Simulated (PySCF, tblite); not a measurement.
**C5H11BN2S: geometry, infrared bands and NMR shifts**

Wanted: the infrared bands and NMR shifts of C5H11BN2S (`N#C[C@@H]1CC[S@+]([BH2-]N)C1`), by calculation.

Programs: tblite 0.8.0 and PySCF 2.14.0, with density-fitted response routines of our own. Each step states its level of theory. These are calculated values for one molecule in the gas phase, unless marked as measured. Atoms are numbered from 0 throughout.

**1. The starting structure**

20 atoms, charge 0, multiplicity 1; geometry from: force field or distance geometry start.

Bonds of the start (Å): N0–C1 1.15, C1–C2 1.48, C2–C3 1.52, C3–C4 1.52, C4–S5 1.77, S5–B6 1.87, B6–N7 1.53, S5–C8 1.76, C8–C2 1.53, C2–H9 1.12, C3–H10 1.12, C3–H11 1.12, C4–H12 1.11, C4–H13 1.11, B6–H14 1.19, B6–H15 1.21, N7–H16 1.04, N7–H17 1.04, C8–H18 1.11, C8–H19 1.12.

**2. Geometry optimisation with GFN2-xTB**

Job settings and geometry (Å):

```
{"job": {"kind": "relax", "xc": "GFN2-xTB", "basis": "xTB"}, "charge": 0, "multiplicity": 1}
N     -3.177300     2.124800     1.174800
C     -2.591000     1.307800     0.618300
C     -1.814800     0.252000    -0.064500
C     -1.429500    -0.868800     0.882800
C     -0.338600    -1.703000     0.223900
S      0.562200    -0.560400    -0.792400
B      2.198900    -0.141700    -0.002300
N      2.977100     0.836200    -0.888900
C     -0.539400     0.812700    -0.690100
H     -2.466900    -0.168900    -0.870200
H     -2.308900    -1.515900     1.133800
H     -1.025800    -0.453200     1.838100
H      0.315600    -2.186300     0.977500
H     -0.789300    -2.474700    -0.440800
H      2.825700    -1.138400     0.139300
H      2.005200     0.345300     1.085200
H      3.923500     0.950100    -0.473800
H      2.499300     1.756700    -0.824600
H     -0.741100     1.229500    -1.698500
H     -0.090000     1.606800    -0.042800
```

Command:

```
OMP_NUM_THREADS=1 python probes_run.py task.json out
```

The driver reads the jobs from task.json and runs them one after another.

The log of the run:

```text
step      E/eV     max force
  0    -723.25811    3.011
  1    -723.56615    1.600
  2    -723.57844    5.493
  3    -723.72859    0.659
  4    -723.75749    0.507
  5    -723.80286    0.400
  6    -723.82411    0.391
  7    -723.85017    0.363
  8    -723.87816    0.433
  9    -723.91652    0.493
 10    -723.95558    0.718
 11    -723.99678    0.694
 12    -724.04103    1.026
 13    -724.08752    0.808
 14    -724.04375    2.456
 15    -724.19878    0.608
 16    -724.24125    0.397
 17    -724.28860    0.313
 18    -724.30337    0.348
 19    -724.33405    0.389
 20    -724.35488    0.311
 21    -724.36764    0.306
 22    -724.37869    0.301
 23    -724.39125    0.286
 24    -724.40198    0.237
 25    -724.40889    0.209
 26    -724.41310    0.171
 27    -724.41777    0.131
 28    -724.42302    0.175
 29    -724.42809    0.136
 30    -724.43245    0.125
 31    -724.43664    0.133
 32    -724.44063    0.131
 33    -724.44436    0.141
 34    -724.44824    0.125
 35    -724.45280    0.133
 36    -724.45627    0.180
 37    -724.45826    0.181
 38    -724.45980    0.084
 39    -724.46105    0.083
 40    -724.46196    0.095
 41    -724.46282    0.068
 42    -724.46354    0.072
 43    -724.46418    0.054
 44    -724.46499    0.061
 45    -724.46590    0.071
 46    -724.46669    0.072
 47    -724.46727    0.063
 48    -724.46775    0.045
 49    -724.46818    0.048
 50    -724.46857    0.049
 51    -724.46892    0.062
 52    -724.46936    0.062
 53    -724.46991    0.061
 54    -724.47100    0.057
 55    -724.47163    0.080
 56    -724.47264    0.080
 57    -724.47337    0.107
 58    -724.47388    0.058
 59    -724.47428    0.086
 60    -724.47464    0.051
 61    -724.47513    0.050
 62    -724.47534    0.030
 63    -724.47561    0.038
 64    -724.47586    0.040
 65    -724.47621    0.049
 66    -724.47669    0.049
 67    -724.47727    0.052
 68    -724.47790    0.060
 69    -724.47855    0.053
 70    -724.47922    0.073
 71    -724.47999    0.095
 72    -724.48082    0.099
 73    -724.48159    0.079
 74    -724.48216    0.045
 75    -724.48257    0.051
 76    -724.48294    0.049
 77    -724.48338    0.056
 78    -724.48403    0.055
 79    -724.48498    0.066
 80    -724.48582    0.082
 81    -724.48689    0.084
 82    -724.48801    0.073
 83    -724.48910    0.088
 84    -724.48998    0.078
 85    -724.49073    0.054
 86    -724.49144    0.098
 87    -724.49220    0.089
 88    -724.49305    0.095
 89    -724.49429    0.066
 90    -724.49482    0.057
 91    -724.49560    0.051
 92    -724.49601    0.040
 93    -724.49634    0.033
 94    -724.49661    0.034
 95    -724.49695    0.039
 96    -724.49735    0.049
 97    -724.49785    0.053
 98    -724.49853    0.060
 99    -724.49946    0.088
100    -724.50062    0.086
101    -724.50169    0.116
102    -724.50305    0.094
103    -724.50454    0.087
104    -724.50654    0.104
105    -724.50853    0.242
106    -724.50686    0.840
107    -724.51060    0.132
108    -724.50863    0.764
109    -724.51216    0.071
110    -724.51255    0.055
111    -724.51319    0.117
112    -724.51358    0.068
113    -724.51402    0.049
114    -724.51437    0.060
115    -724.51477    0.075
116    -724.51526    0.047
117    -724.51575    0.043
118    -724.51610    0.041
119    -724.51635    0.039
120    -724.51663    0.041
121    -724.51701    0.052
122    -724.51740    0.046
123    -724.51770    0.030
124    -724.51791    0.037
125    -724.51807    0.025
126    -724.51822    0.026
127    -724.51840    0.036
128    -724.51859    0.041
129    -724.51878    0.035
130    -724.51894    0.028
131    -724.51907    0.026
132    -724.51920    0.029
133    -724.51936    0.026
134    -724.51953    0.024
135    -724.51967    0.026
136    -724.51978    0.027
137    -724.51991    0.030
138    -724.52009    0.040
139    -724.52036    0.047
140    -724.52071    0.036
141    -724.52108    0.047
142    -724.52140    0.036
143    -724.52167    0.049
144    -724.52191    0.038
145    -724.52222    0.047
146    -724.52256    0.046
147    -724.52287    0.045
148    -724.52329    0.061
149    -724.52369    0.065
150    -724.52401    0.050
151    -724.52438    0.042
152    -724.52482    0.058
153    -724.52565    0.135
154    -724.52660    0.150
155    -724.52815    0.143
156    -724.52972    0.103
157    -724.53090    0.090
158    -724.52583    0.431
159    -724.53193    0.117
160    -724.53228    0.069
161    -724.53277    0.053
162    -724.53287    0.036
163    -724.53296    0.024
164    -724.53303    0.018
165    -724.53309    0.019
166    -724.53312    0.009
```

Step by step: (not every step is listed)

| step | energy from step 0 (eV) | largest force (eV/Å) |
| --- | --- | --- |
| 0 | 0.0000 | 3.0108 |
| 1 | -0.3080 | 1.6002 |
| 2 | -0.3203 | 5.4933 |
| 3 | -0.4705 | 0.6592 |
| 4 | -0.4994 | 0.5068 |
| 5 | -0.5448 | 0.4002 |
| 6 | -0.5660 | 0.3906 |
| 7 | -0.5921 | 0.3630 |
| 8 | -0.6200 | 0.4332 |
| 23 | -1.1331 | 0.2860 |
| 38 | -1.2017 | 0.0842 |
| 53 | -1.2118 | 0.0614 |
| 68 | -1.2198 | 0.0601 |
| 83 | -1.2310 | 0.0882 |
| 98 | -1.2404 | 0.0598 |
| 113 | -1.2559 | 0.0492 |
| 128 | -1.2605 | 0.0407 |
| 143 | -1.2636 | 0.0493 |
| 158 | -1.2677 | 0.4308 |
| 161 | -1.2747 | 0.0530 |
| 162 | -1.2748 | 0.0357 |
| 163 | -1.2749 | 0.0239 |
| 164 | -1.2749 | 0.0177 |
| 165 | -1.2750 | 0.0193 |
| 166 | -1.2750 | 0.0088 |

Close pairs (by a distance rule), those that changed most:

| bond | before (Å) | after (Å) | change (Å) |
| --- | --- | --- | --- |
| S5–B6 | 1.865 | 3.986 | +2.121 |
| B6–N7 | 1.532 | 1.377 | -0.156 |
| S5–C8 | 1.763 | 1.828 | +0.064 |
| C4–S5 | 1.775 | 1.832 | +0.058 |
| C1–C2 | 1.478 | 1.442 | -0.036 |
| B6–H15 | 1.207 | 1.173 | -0.035 |
| N7–H16 | 1.040 | 1.007 | -0.032 |
| N7–H17 | 1.039 | 1.007 | -0.032 |

The next job starts from the end point, and lists it.

**3. Infrared spectrum with GFN2-xTB**

Job settings and geometry (Å):

```
{"job": {"kind": "ir", "xc": "GFN2-xTB", "basis": "xTB"}, "charge": 0, "multiplicity": 1}
N     -2.383247     2.202538     1.465851
C     -2.104289     1.318023     0.798441
C     -1.738957     0.207164    -0.045506
C     -0.975716    -0.876683     0.725562
C     -0.479237    -1.858756    -0.321400
S     -0.006252    -0.864551    -1.786264
B      2.426963     0.407230     1.103128
N      2.592394     0.842855    -0.192335
C     -0.794215     0.659854    -1.157082
H     -2.652101    -0.218388    -0.480541
H     -1.611628    -1.373758     1.459388
H     -0.127521    -0.420309     1.241745
H      0.392292    -2.417959     0.010612
H     -1.260800    -2.552985    -0.633459
H      2.409604    -0.746842     1.315964
H      2.287125     1.196691     1.958866
H      2.698900     0.226739    -0.982211
H      2.641872     1.813988    -0.453973
H     -1.307126     1.154416    -1.979605
H     -0.013208     1.311408    -0.762331
```

The log of the run:

```text
mode    cm-1     km/mol
  1      23.8      1.60
  2      27.7      2.87
  3      39.8      7.58
  4      48.0      7.57
  5      75.8      3.99
  6      99.7     13.00
  7     137.9      0.19
  8     144.1      9.17
  9     163.7      3.88
 10     291.2      0.79
 11     412.1      0.53
 12     476.4      1.54
 13     519.5      3.36
 14     531.8      6.27
 15     654.4    299.27
 16     703.2      2.59
 17     745.3      1.32
 18     750.8      4.60
 19     780.0      0.18
 20     824.3      2.57
 21     881.0    105.47
 22     885.5      0.35
 23     907.3      1.81
 24     993.4      0.06
 25    1028.2      2.14
 26    1041.4     61.26
 27    1047.4      9.73
 28    1059.9      2.28
 29    1102.2      2.03
 30    1140.2     14.59
 31    1148.7      1.69
 32    1187.3      0.89
 33    1200.1      2.12
 34    1243.0      5.03
 35    1249.1      3.93
 36    1276.7      8.95
 37    1325.9      4.13
 38    1362.5     79.73
 39    1447.8      0.65
 40    1454.6      1.34
 41    1475.9      2.09
 42    1552.2     62.41
 43    2412.0    200.21
 44    2598.1    116.43
 45    2625.8    191.61
 46    2917.2     12.80
 47    2971.3      6.81
 48    2977.9      3.15
 49    2990.4     22.97
 50    2996.9     20.30
 51    3015.8      8.86
 52    3021.7      9.66
 53    3472.7      0.09
 54    3507.5      0.33
```

Which atoms move in the most intense modes:

| cm⁻¹ | km/mol | atoms |
| --- | --- | --- |
| 654 | 299.3 | H16 38 %, H17 37 %, N7 21 % |
| 881 | 105.5 | H14 41 %, H15 32 %, B6 22 % |
| 1041 | 61.3 | B6 19 %, H14 17 %, H15 17 %, N7 16 % |
| 1362 | 79.7 | B6 53 %, N7 17 %, H16 10 % |
| 1552 | 62.4 | H16 38 %, H17 37 %, N7 19 % |
| 2412 | 200.2 | C1 60 %, N0 39 % |
| 2598 | 116.4 | H14 70 %, H15 25 % |
| 2626 | 191.6 | H15 67 %, H14 22 %, B6 11 % |


**4. NMR shieldings: PBE0/pcSseg-1**

Same as in step 3 but for these lines:

```diff
@@ -1,2 +1,2 @@
-{"job": {"kind": "ir", "xc": "GFN2-xTB", "basis": "xTB"}, "charge": 0, "multiplicity": 1}
+{"job": {"kind": "nmr", "xc": "PBE0", "basis": "pcSseg-1"}, "charge": 0, "multiplicity": 1}
 N     -2.383247     2.202538     1.465851
```

With the program's defaults for keys left out, this is: GIAO PBE0/pcSseg-1 NMR shielding, non-relativistic, gas phase.

The log of the run:

```text
coarse grid: 17088 points
cycle   1  E = -728.9895210204  dE =  9.821e-01  |g| = 5.241e-01  |ddm| = 4.029e+00
cycle   2  E = -728.8606242219  dE =  1.289e-01  |g| = 9.511e-01  |ddm| = 1.279e+00
cycle   3  E = -729.0530305753  dE = -1.924e-01  |g| = 1.748e-01  |ddm| = 8.436e-01
cycle   4  E = -729.0594590540  dE = -6.428e-03  |g| = 5.178e-02  |ddm| = 1.516e-01
cycle   5  E = -729.0599709283  dE = -5.119e-04  |g| = 1.814e-02  |ddm| = 5.425e-02
cycle   6  E = -729.0600482083  dE = -7.728e-05  |g| = 2.714e-03  |ddm| = 1.450e-02
cycle   7  E = -729.0600496379  dE = -1.430e-06  |g| = 1.018e-03  |ddm| = 3.555e-03
final grid: 160072 points
cycle   8  E = -729.1119812842  dE = -4.686e-05  |g| = 1.079e-02  |ddm| = 3.721e-02
cycle   9  E = -729.1119595941  dE =  2.169e-05  |g| = 1.445e-02  |ddm| = 2.222e-02
cycle  10  E = -729.1120091505  dE = -4.956e-05  |g| = 1.352e-03  |ddm| = 1.390e-02
cycle  11  E = -729.1120094894  dE = -3.389e-07  |g| = 6.928e-04  |ddm| = 1.536e-03
cycle  12  E = -729.1120095866  dE = -9.722e-08  |g| = 1.431e-04  |ddm| = 5.319e-04
cycle  13  E = -729.1120095909  dE = -4.354e-09  |g| = 4.203e-05  |ddm| = 1.439e-04
cycle  14  E = -729.1120095914  dE = -4.154e-10  |g| = 1.455e-05  |ddm| = 6.530e-05
converged SCF energy = -729.1120095914

GIAO shielding tensors (ppm)
atom      isotropic    diamagn.    paramagn.     s11        s22        s33       span
  0 N      -33.037     340.811    -373.848   -197.536   -192.932    291.356    488.892
  1 C       63.041     259.810    -196.769    -53.761    -53.057    295.943    349.704
  2 C      153.717     253.778    -100.061    129.797    159.111    172.243     42.446
  3 C      147.203     249.698    -102.494    118.081    158.202    165.326     47.245
  4 C      150.410     251.262    -100.853    115.451    163.707    172.071     56.619
  5 S      513.579    1057.432    -543.853    279.466    498.049    763.223    483.757
  6 B       63.332     197.969    -134.637     24.009     36.832    129.156    105.147
  7 N      136.428     318.403    -181.974     13.515    170.021    225.749    212.233
  8 C      145.384     251.733    -106.349    110.885    154.872    170.395     59.510
  9 H       29.239      29.939      -0.701     24.701     27.218     35.797     11.096
 10 H       29.469      30.661      -1.192     24.561     27.295     36.551     11.990
 11 H       29.951      33.314      -3.363     26.137     27.936     35.779      9.642
 12 H       28.665      31.280      -2.615     24.060     26.021     35.913     11.854
 13 H       28.702      30.435      -1.733     22.683     26.290     37.133     14.451
 14 H       26.857      32.076      -5.218     23.322     26.519     30.731      7.409
 15 H       26.812      31.164      -4.352     24.217     26.835     29.384      5.167
 16 H       26.205      31.850      -5.645     21.617     26.253     30.744      9.127
 17 H       26.911      30.588      -3.677     23.475     24.860     32.399      8.924
 18 H       28.697      30.992      -2.295     23.516     26.640     35.934     12.419
 19 H       28.490      33.700      -5.209     22.885     28.076     34.510     11.625
```

Wall time 48 s (1 thread of Arm Neoverse V2, shared host); peak memory 1 GiB.

Shifts follow as δ = σ(reference) − σ, with reference shieldings (ppm) from runs at the same level and on the same kind of geometry: ¹H TMS 31.72, ¹³C TMS 186.9, ¹⁵N NH3 267.7, ¹¹B BF3·OEt2 100.1, ³³S CS2 504. The references are single molecules in the gas phase, so shifts against H2O, NH3, PH3, H3PO4 or CFCl3 are not on the usual liquid scales and can be off by tens of ppm. Each atom is listed at this fixed geometry, with no averaging over motion; a spectrum would average atoms that exchange fast.

| atoms | σ (ppm) | δ (ppm) |
| --- | --- | --- |
| C1 | 63.0 | 123.9 |
| C8 | 145.4 | 41.5 |
| C3 | 147.2 | 39.7 |
| C4 | 150.4 | 36.5 |
| C2 | 153.7 | 33.2 |
| H16 | 26.20 | 5.51 |
| H15 | 26.81 | 4.90 |
| H14 | 26.86 | 4.86 |
| H17 | 26.91 | 4.81 |
| H19 | 28.49 | 3.23 |
| H12 | 28.66 | 3.05 |
| H18 | 28.70 | 3.02 |
| H13 | 28.70 | 3.01 |
| H9 | 29.24 | 2.48 |
| H10 | 29.47 | 2.25 |
| H11 | 29.95 | 1.77 |
| N0 | -33.0 | 300.8 |
| N7 | 136.4 | 131.3 |
| S5 | 514 | -10 |
| B6 | 63.3 | 36.7 |

Charges from the same density, by scheme (e):

| atoms | Mulliken | IAO | Hirshfeld | ESP fit |
| --- | --- | --- | --- | --- |
| N0 | -0.24 | -0.24 | -0.23 | -0.45 |
| C1 | 0.15 | 0.14 | 0.09 | 0.32 |
| C2 | -0.34 | -0.15 | 0.00 | -0.06 |
| C3 | -0.18 | -0.24 | -0.06 | -0.11 |
| C4 | -0.29 | -0.34 | -0.07 | -0.16 |
| S5 | -0.04 | 0.04 | 0.00 | -0.20 |
| B6 | 0.08 | -0.03 | 0.09 | 0.21 |
| N7 | -0.44 | -0.51 | -0.22 | -0.66 |
| C8 | -0.24 | -0.33 | -0.07 | -0.24 |

Mayer bond orders: N0–C1 3.08, C1–C2 0.99, C2–C3 0.98, C3–C4 1.03, C4–S5 0.98, S5–B6 0.00, B6–N7 1.41, S5–C8 1.00, C8–C2 0.98.

Ring of atoms C2, C3, C4, S5, C8: NICS(0) -9.6, NICS(1) -5.0, NICS(1)zz -6.0 ppm (means of both faces).

Orbitals, density, ELF and potential are computed afterwards from the orbital file.

Frontier orbitals at PBE0/pcSseg-1, with the share of their density that lies nearest to each atom:

| orbital | energy (eV) | lies on |
| --- | --- | --- |
| HOMO | -6.77 | S5 76 % |
| LUMO | -0.02 | B6 31 %; H11, H14, H15 about 12 % each; N7 11 % |

ELF in a plane through or near 5 of the atoms.

Values, 10 rows by 14 columns:
```
0.00 0.00 0.00 0.00 0.00 0.00 0.00 0.00 0.00 0.00 0.00 0.00 0.00 0.00
0.00 0.00 0.00 0.00 0.00 0.00 0.00 0.01 0.37 0.69 0.34 0.01 0.00 0.00
0.00 0.00 0.00 0.00 0.00 0.00 0.00 0.25 0.78 0.72 0.79 0.22 0.00 0.00
0.00 0.00 0.11 0.88 0.88 0.08 0.00 0.23 0.71 0.85 0.63 0.19 0.00 0.00
0.00 0.02 0.45 0.99 1.00 0.35 0.01 0.09 0.05 0.27 0.10 0.01 0.00 0.00
0.00 0.01 0.10 0.35 0.52 0.19 0.63 1.00 0.62 0.70 0.06 0.00 0.00 0.00
0.00 0.00 0.18 0.99 1.00 0.82 0.01 0.19 0.49 0.94 0.43 0.00 0.00 0.00
0.00 0.00 0.00 0.22 0.45 0.00 0.03 0.20 0.04 0.01 0.00 0.00 0.00 0.00
0.00 0.00 0.00 0.00 0.00 0.00 0.00 0.02 0.00 0.00 0.00 0.00 0.00 0.00
0.00 0.00 0.00 0.00 0.00 0.00 0.00 0.00 0.00 0.00 0.00 0.00 0.00 0.00
```
The map spans 11.0 Å across and 10.7 Å up, centred on the molecule. Atoms in the plane (x, y in Å): N0 (1.8, 2.7), H10 (1.7, -0.9), H11 (0.1, -0.3), H14 (-2.3, -1.1), H15 (-2.6, 0.9).

On the surface of density 0.002 e/bohr³ the electrostatic potential runs from -1.73 V near N0 to 1.63 V near H17.

**5. Outcome**

| quantity | value |
| --- | --- |
| strongest single infrared mode (GFN2-xTB) | 654 cm⁻¹, 299 km/mol |
| zero-point energy (GFN2-xTB) | 98.6 kcal/mol |
| ¹³C shifts against TMS (PBE0/pcSseg-1) | 123.9, 41.5, 39.7, 36.5, 33.2 ppm |
| ¹H shifts against TMS (PBE0/pcSseg-1) | 5.51, 4.90, 4.86, 4.81, 3.23, 3.05, 3.02, 3.01, 2.48, 2.25, 1.77 ppm |
| ¹⁵N shifts against NH3 (PBE0/pcSseg-1) | 300.8, 131.3 ppm |
| ³³S shifts against CS2 (PBE0/pcSseg-1) | -10 ppm |
| ¹¹B shifts against BF3·OEt2 (PBE0/pcSseg-1) | 36.7 ppm |
| surface potential, least and greatest | -1.73 V and 1.63 V |

Over 166 steps the energy fell by 1.275 eV; of the close pairs, S5–B6 changed most, 1.865 to 3.986 Å. No mode is imaginary among the 54: a minimum at this level. The strongest single mode, at 654 cm⁻¹, moves mainly H16 and H17. Unscaled tight-binding wavenumbers are off by several per cent, some by more. Its intensities can rank the bands wrongly. The structure rearranged or came apart on optimisation; the results belong to the end geometry, not to the formula as drawn. Shifts at one fixed geometry are not the observed spectrum, which averages over the motion.
